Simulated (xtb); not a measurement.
# C2H6Cl2Te (SMILES C[Te](C)(Cl)Cl) at GFN1-xTB

Aim: the vertical singlet–triplet gap of C2H6Cl2Te at GFN1-xTB, from 2 runs. 

Program for the calculation: xtb 6.7.1.

15 further runs of the same task are left out: 15 set aside as unsound or not needed.

### Step 1. Starting point

C2H6Cl2Te: 11 atoms, total charge 0, spin state singlet. As SMILES, `C[Te](C)(Cl)Cl`. The shape comes from GFN2-xTB, which is rough for such elements, and wasn't checked as a minimum.

Bond lengths: Te1–Cl2 2.475 Å, Te1–Cl3 2.478 Å, Te1–C4 2.131 Å, Te1–C8 2.131 Å, C4–H5 1.083 Å, C4–H6 1.083 Å, C4–H7 1.083 Å, C8–H9 1.083 Å, C8–H10 1.083 Å, C8–H11 1.083 Å. Some angles: Cl2–Te1–Cl3 170.9°, Cl2–Te1–C4 87.3°, Cl2–Te1–C8 86.6°, Cl3–Te1–C4 86.6°, Cl3–Te1–C8 87.3°, C4–Te1–C8 96.2°, Te1–C4–H5 107.8°, Te1–C4–H6 108.7°, Te1–C4–H7 108.5°, Te1–C8–H9 108.0°.

### Step 2. Energy and gradient at GFN1-xTB

The input, input.xyz:

```xyz
11
TeCl2Me2
Te    -0.72556000    -0.94465000     0.01679000
Cl    -0.60167000    -0.74943000     2.48073000
Cl    -0.61057000    -0.82666000    -2.45583000
C      1.39905000    -0.78187000    -0.00163000
H      1.80743000    -1.78122000    -0.09369000
H      1.72070000    -0.33238000     0.92991000
H      1.69067000    -0.18422000    -0.85684000
C     -1.11661000     1.14975000    -0.00385000
H     -2.18685000     1.29145000     0.08753000
H     -0.76572000     1.55747000    -0.94396000
H     -0.61086000     1.60176000     0.84082000
```

On the command line:

```console
$ xtb input.xyz --gfn 1 --grad > input.out
```

Standard output:

```text
* xtb version 6.7.1
[...]
          :  # basis functions                  50          :
[...]
          :  # electrons                        34          :
[...]
          :  Hamiltonian                  GFN1-xTB          :
[...]
          :  net charge                          0          :
          :  unpaired electrons                  0          :
[...]
   *** convergence criteria satisfied after 10 iterations ***
[...]
         ::                     SUMMARY                     ::
         :::::::::::::::::::::::::::::::::::::::::::::::::::::
         :: total energy             -19.780347485927 Eh    ::
         :: gradient norm              0.007585605277 Eh/a0 ::
         :: HOMO-LUMO gap              4.428188371890 eV    ::
         ::.................................................::
         :: SCC energy               -19.895236371628 Eh    ::
         :: -> electrostatic           0.029955711731 Eh    ::
         :: repulsion energy           0.120335668473 Eh    ::
         :: dispersion energy         -0.005446782772 Eh    ::
         :: halogen bond corr.         0.000000000000 Eh    ::
         :: add. restraining           0.000000000000 Eh    ::
         :: total charge               0.000000000000 e     ::
         :::::::::::::::::::::::::::::::::::::::::::::::::::::
[...]
        17        2.0000           -0.4569805             -12.4351 (HOMO)
        18                         -0.2942475              -8.0069 (LUMO)
[...]
     #   Z sym  total        # sym  WBO       # sym  WBO       # sym  WBO
 ---------------------------------------------------------------------------
     1  52 Te   3.455 --     8 C    0.919     4 C    0.919     2 Cl   0.825
                             3 Cl   0.823
     2  17 Cl   1.046 --     1 Te   0.825     3 Cl   0.128
     3  17 Cl   1.043 --     1 Te   0.823     2 Cl   0.128
     4   6 C    3.970 --     7 H    0.991     5 H    0.991     6 H    0.991
                             1 Te   0.919
     5   1 H    0.999 --     4 C    0.991
     6   1 H    1.007 --     4 C    0.991
     7   1 H    1.005 --     4 C    0.991
     8   6 C    3.970 --    11 H    0.991     9 H    0.991    10 H    0.991
                             1 Te   0.919
     9   1 H    0.999 --     8 C    0.991
    10   1 H    1.007 --     8 C    0.991
[...]
          | TOTAL ENERGY              -19.780347485927 Eh   |
          | GRADIENT NORM               0.007585605277 Eh/α |
          | HOMO-LUMO GAP               4.428188371890 eV   |
           -------------------------------------------------
[...]
```

Standard error:

```text
normal termination of xtb
```

Wall time 0.033 s (1 thread of Intel Xeon 6975P-C (Granite Rapids), shared host).

### Step 3. The triplet at the same level

The input, mol.xyz:

```xyz
11

Te    -0.72556    -0.94465     0.01679
Cl    -0.60167    -0.74943     2.48073
Cl    -0.61057    -0.82666    -2.45583
C      1.39905    -0.78187    -0.00163
H      1.80743    -1.78122    -0.09369
H      1.72070    -0.33238     0.92991
H      1.69067    -0.18422    -0.85684
C     -1.11661     1.14975    -0.00385
H     -2.18685     1.29145     0.08753
H     -0.76572     1.55747    -0.94396
H     -0.61086     1.60176     0.84082
```

On the command line:

```console
$ xtb --gfn 1 -u 2 --grad -- mol.xyz | tee mol.out
```

Standard output:

```text
* xtb version 6.7.1
[...]
          :  # basis functions                  50          :
[...]
          :  # electrons                        34          :
[...]
          :  Hamiltonian                  GFN1-xTB          :
[...]
          :  net charge                          0          :
          :  unpaired electrons                  2          :
[...]
   *** convergence criteria satisfied after 10 iterations ***
[...]
         ::                     SUMMARY                     ::
         :::::::::::::::::::::::::::::::::::::::::::::::::::::
         :: total energy             -19.599669914294 Eh    ::
         :: gradient norm              0.094016218279 Eh/a0 ::
         :: HOMO-LUMO gap              0.367928480695 eV    ::
         ::.................................................::
         :: SCC energy               -19.714558799995 Eh    ::
         :: -> electrostatic           0.012199437597 Eh    ::
         :: repulsion energy           0.120335668473 Eh    ::
         :: dispersion energy         -0.005446782772 Eh    ::
         :: halogen bond corr.         0.000000000000 Eh    ::
         :: add. restraining           0.000000000000 Eh    ::
         :: total charge               0.000000000044 e     ::
         :::::::::::::::::::::::::::::::::::::::::::::::::::::
[...]
        18        0.9992           -0.2610153              -7.1026 (HOMO)
        19        0.0008           -0.2474942              -6.7347 (LUMO)
[...]
     #   Z sym  total        # sym  WBO       # sym  WBO       # sym  WBO
 ---------------------------------------------------------------------------
     1  52 Te   3.205 --     2 Cl   0.824     3 Cl   0.821     8 C    0.750
                             4 C    0.750
     2  17 Cl   1.169 --     1 Te   0.824     3 Cl   0.193
     3  17 Cl   1.166 --     1 Te   0.821     2 Cl   0.193
     4   6 C    3.945 --     5 H    0.996     6 H    0.988     7 H    0.986
                             1 Te   0.750     8 C    0.102
     5   1 H    1.036 --     4 C    0.996
     6   1 H    1.011 --     4 C    0.988
     7   1 H    1.008 --     4 C    0.986
     8   6 C    3.945 --     9 H    0.996    10 H    0.988    11 H    0.987
                             1 Te   0.750     4 C    0.102
     9   1 H    1.036 --     8 C    0.996
    10   1 H    1.011 --     8 C    0.988
[...]
          | TOTAL ENERGY              -19.599669914294 Eh   |
          | GRADIENT NORM               0.094016218279 Eh/α |
          | HOMO-LUMO GAP               0.367928480695 eV   |
           -------------------------------------------------
[...]
```

Standard error:

```text
normal termination of xtb
```

Wall time 0.037 s (1 thread of Intel Xeon 6975P-C (Granite Rapids), shared host).

### Step 4. What came out

Level: GFN1-xTB.

| quantity | value |
| --- | --- |
| singlet: total energy | -19.78035 Eh |
| singlet: dipole moment | 1.25 D |
| singlet: HOMO energy | -12.44 eV |
| singlet: LUMO energy | -8.01 eV |
| singlet: HOMO–LUMO gap | 4.43 eV |
| singlet: dispersion energy | -14.30 kJ/mol |
| singlet: largest force on an atom | 0.251 eV/Å |
| triplet: total energy | -19.59967 Eh |
| triplet: dipole moment | 1.44 D |
| triplet: HOMO energy (partly filled) | -7.10 eV |
| triplet: LUMO energy | -6.73 eV |
| triplet: dispersion energy | -14.30 kJ/mol |
| triplet: largest force on an atom | 3.531 eV/Å |
| vertical energy of the triplet above the singlet | 4.916 eV |

**Reading.** The method runs without spin polarisation, so open shells lack the exchange term that lowers high spin: such gaps come out too high and can have the wrong sign. The largest force (singlet) is 0.25 eV/Å: the shape isn't a stationary point for this species at this level. At this shape the triplet lies 4.92 eV (113 kcal/mol) above the singlet.
